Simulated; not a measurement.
# Nb started on a Ca site in fluorite CaF2, 96 atoms, charge +1

Wanted: geometry, formation energy and gap levels of the defect, compared across PBEsol, HSE06 and r²SCAN.

Program: an electronic-structure code, PAW, plane waves. These are calculated values, not measurements.

### Step 1. Starting point

96 atoms (64 F, 31 Ca, 1 Nb); a = 10.843 Å, b = 10.843 Å, c = 10.843 Å, α = 90.00°, β = 90.00°, γ = 90.00°. All atoms were shaken off their sites by about 0.02 Å along each axis. Defect site 1: (0.500, 0.500, 0.500). Starting moments add up to 2 μB.

Steps to follow: (2) PBEsol relaxation at the single k point (¼, ¼, ¼), on 1 × NVIDIA GB200 with 8 threads of Arm Neoverse-V2; (3) HSE06 single point at the single k point (¼, ¼, ¼), on 1 × NVIDIA GB200 with 8 threads of Arm Neoverse-V2; (4) r²SCAN single point at the single k point (¼, ¼, ¼), on 1 × NVIDIA GB200 with 8 threads of Arm Neoverse-V2.

### Step 2. PBEsol relaxation in the fixed cell

in.yaml

```yaml
crystal:
  lattice:
    - [10.842676, 0.000000, 0.000000]
    - [0.000000, 10.842676, 0.000000]
    - [0.000000, 0.000000, 10.842676]
  atoms:
    - { symbol: F, position: [0.378326, 0.123388, 0.123985] }
    - { symbol: F, position: [0.376088, 0.126037, 0.624940] }
    - { symbol: F, position: [0.376649, 0.626487, 0.123827] }
    - { symbol: F, position: [0.376387, 0.624823, 0.623430], spin: 0.222 }
    - { symbol: F, position: [0.875067, 0.126152, 0.125780] }
    - { symbol: F, position: [0.876416, 0.121138, 0.626199] }
    - { symbol: F, position: [0.876404, 0.623398, 0.129014] }
    - { symbol: F, position: [0.874211, 0.629999, 0.626306] }
    - { symbol: F, position: [0.124082, 0.370219, 0.123623] }
    - { symbol: F, position: [0.123008, 0.373031, 0.621325] }
    - { symbol: F, position: [0.127649, 0.874599, 0.122394] }
    - { symbol: F, position: [0.123795, 0.877317, 0.620175] }
    - { symbol: F, position: [0.626266, 0.379944, 0.126832] }
    - { symbol: F, position: [0.625809, 0.375142, 0.622857], spin: 0.222 }
    - { symbol: F, position: [0.625426, 0.876414, 0.126102] }
    - { symbol: F, position: [0.625022, 0.874119, 0.624083] }
    - { symbol: F, position: [0.124868, 0.117687, 0.378143] }
    - { symbol: F, position: [0.123900, 0.126318, 0.877532] }
    - { symbol: F, position: [0.125215, 0.626690, 0.373120] }
    - { symbol: F, position: [0.121439, 0.623809, 0.876855] }
    - { symbol: F, position: [0.628553, 0.123868, 0.373493] }
    - { symbol: F, position: [0.626880, 0.125393, 0.875406] }
    - { symbol: F, position: [0.623817, 0.622868, 0.373058], spin: 0.222 }
    - { symbol: F, position: [0.626260, 0.623874, 0.873932] }
    - { symbol: F, position: [0.123369, 0.122610, 0.125550] }
    - { symbol: F, position: [0.126748, 0.125170, 0.625516] }
    - { symbol: F, position: [0.127656, 0.625832, 0.125785] }
    - { symbol: F, position: [0.125403, 0.625209, 0.626745] }
    - { symbol: F, position: [0.625674, 0.123372, 0.122233] }
    - { symbol: F, position: [0.624508, 0.124095, 0.622435] }
    - { symbol: F, position: [0.625956, 0.625123, 0.121779] }
    - { symbol: F, position: [0.624208, 0.626520, 0.623736], spin: 0.222 }
    - { symbol: F, position: [0.371304, 0.374664, 0.374974], spin: 0.222 }
    - { symbol: F, position: [0.375897, 0.375783, 0.882287] }
    - { symbol: F, position: [0.375763, 0.872702, 0.374760] }
    - { symbol: F, position: [0.375527, 0.875633, 0.872361] }
    - { symbol: F, position: [0.873832, 0.375845, 0.377795] }
    - { symbol: F, position: [0.875854, 0.377564, 0.876618] }
    - { symbol: F, position: [0.880110, 0.872538, 0.377141] }
    - { symbol: F, position: [0.873760, 0.870408, 0.872858] }
    - { symbol: F, position: [0.374542, 0.377095, 0.124020] }
    - { symbol: F, position: [0.375643, 0.377444, 0.621615], spin: 0.222 }
    - { symbol: F, position: [0.373716, 0.874538, 0.124922] }
    - { symbol: F, position: [0.375725, 0.875835, 0.623248] }
    - { symbol: F, position: [0.876799, 0.373822, 0.129167] }
    - { symbol: F, position: [0.872725, 0.372139, 0.626259] }
    - { symbol: F, position: [0.875469, 0.874324, 0.124536] }
    - { symbol: F, position: [0.871101, 0.875260, 0.626140] }
    - { symbol: F, position: [0.375863, 0.126012, 0.374907] }
    - { symbol: F, position: [0.371936, 0.123214, 0.873825] }
    - { symbol: F, position: [0.369647, 0.624601, 0.373709], spin: 0.222 }
    - { symbol: F, position: [0.373033, 0.624185, 0.874687] }
    - { symbol: F, position: [0.877578, 0.122813, 0.375291] }
    - { symbol: F, position: [0.873449, 0.125755, 0.873837] }
    - { symbol: F, position: [0.875574, 0.624666, 0.375459] }
    - { symbol: F, position: [0.876207, 0.624277, 0.873341] }
    - { symbol: F, position: [0.126235, 0.376536, 0.374708] }
    - { symbol: F, position: [0.125223, 0.374818, 0.874583] }
    - { symbol: F, position: [0.123310, 0.874730, 0.377518] }
    - { symbol: F, position: [0.128391, 0.874549, 0.874970] }
    - { symbol: F, position: [0.625398, 0.376153, 0.374590], spin: 0.222 }
    - { symbol: F, position: [0.622681, 0.377653, 0.875049] }
    - { symbol: F, position: [0.623039, 0.875698, 0.376060] }
    - { symbol: F, position: [0.625040, 0.874042, 0.875636] }
    - { symbol: Ca, position: [0.997953, 0.998732, 0.001774] }
    - { symbol: Ca, position: [0.002230, 0.000534, 0.499650] }
    - { symbol: Ca, position: [0.997665, 0.498038, 0.000183] }
    - { symbol: Ca, position: [0.001452, 0.498744, 0.498968] }
    - { symbol: Ca, position: [0.505357, 0.002449, 0.000071] }
    - { symbol: Ca, position: [0.499348, 0.003617, 0.497946] }
    - { symbol: Ca, position: [0.499924, 0.498660, 0.004340] }
    - { symbol: Ca, position: [0.248720, 0.252295, 0.002042] }
    - { symbol: Ca, position: [0.245716, 0.247220, 0.497779] }
    - { symbol: Ca, position: [0.251395, 0.749209, 0.999730] }
    - { symbol: Ca, position: [0.249855, 0.748529, 0.498820] }
    - { symbol: Ca, position: [0.750996, 0.250126, 0.000504] }
    - { symbol: Ca, position: [0.748696, 0.249169, 0.499707] }
    - { symbol: Ca, position: [0.749511, 0.752517, 0.998308] }
    - { symbol: Ca, position: [0.746594, 0.751242, 0.500302] }
    - { symbol: Ca, position: [0.251856, 0.999985, 0.249629] }
    - { symbol: Ca, position: [0.250527, 0.001745, 0.750589] }
    - { symbol: Ca, position: [0.248398, 0.502324, 0.251710] }
    - { symbol: Ca, position: [0.248819, 0.504189, 0.748570] }
    - { symbol: Ca, position: [0.751319, 0.001878, 0.246725] }
    - { symbol: Ca, position: [0.752543, 0.999866, 0.752000] }
    - { symbol: Ca, position: [0.751232, 0.498122, 0.250577] }
    - { symbol: Ca, position: [0.750190, 0.501055, 0.752634] }
    - { symbol: Ca, position: [0.002241, 0.249108, 0.251705] }
    - { symbol: Ca, position: [0.996628, 0.249852, 0.749244] }
    - { symbol: Ca, position: [0.000335, 0.751901, 0.248642] }
    - { symbol: Ca, position: [0.999721, 0.749312, 0.746050] }
    - { symbol: Ca, position: [0.498698, 0.253302, 0.248142] }
    - { symbol: Ca, position: [0.501152, 0.249071, 0.749076] }
    - { symbol: Ca, position: [0.503973, 0.751548, 0.249240] }
    - { symbol: Ca, position: [0.499885, 0.751396, 0.752242] }
    - { symbol: Nb, position: [0.497425, 0.502600, 0.500516], spin: 0.222 }
  symmetry: { detect: false }
kpoints:
  mp_grid: { grid: [1, 1, 1], shift: [0.25, 0.25, 0.25] }
hamiltonian:
  xc: pbesol
total_charge: 1
magnetization:
  spin_polarized: true
scf:
  occupations: { method: fermi_dirac, width: 0.01 }
relax:
  f_tol: 0.03
  max_steps: 80
  escape_saddle: false
  adjacent_minimum: "off"
output:
  forces: true
  eigenvalues: true
  populations: true
  charged_corrections: { epsilon: 6.8 }
```

Run with:

```console
$ dft run in.yaml --threads 8 --pin off --max-ram 118750MiB --runs-dir r --events-out ev --progress --plain --backend cuda --devices 0, --max-vram 170GiB
```

The runs that follow: HSE06 on the final geometry; r²SCAN on the same atoms.

Q: Predict the outcome of this session. Wanted: for each run, formation energy; host gap; top filled to lowest empty; moment.

The runs gave:

| level | time | formation energy (eV) | host gap (eV) | top filled to lowest empty (eV) | moment (μB) |
| --- | --- | --- | --- | --- | --- |
| PBEsol, relaxation | 5.3 s (GPU) | 0.99 | 7.24 | 1.88 | 2.00 |
| HSE06 | 59 s (GPU) | -1.41 | 9.51 | 4.25 | 2.00 |
| r²SCAN | 7.5 s (GPU) | -0.04 | 8.09 | 2.91 | 2.00 |

| quantity | value |
| --- | --- |
| relaxation | 4 recorded steps, 1.54 eV gained |
| largest shift | 0.19 Å (F51) |
| largest local moment | +1.85 μB on Nb |

**In words.** The relaxation lowers the energy by 1.54 eV; the largest shift is 0.19 Å (F51). The formation energy at E_F = VBM goes from 0.99 eV (PBEsol) to -1.41 eV (HSE06), as the host gap goes from 7.24 to 9.51 eV. The reservoirs are the elements' reference phases; where the defect changes the composition, the value depends on that choice. r²SCAN puts 7 localised levels over 0.1 eV inside the gap, at 4.60 (filled), 4.60 (filled), 7.50 (empty), 7.50 (empty) eV (the lowest four), the tightest of them shared by about 2 atoms. Exact exchange costs time: HSE06 ran about 7.9 times as long as r²SCAN on the same kind of device. The host's edges were read at Γ, so band-like levels at this k point need not coincide with them. Finite-cell errors of some tenths of an eV remain in such numbers. The dielectric constant of 6.8 in the correction is an assumed value.
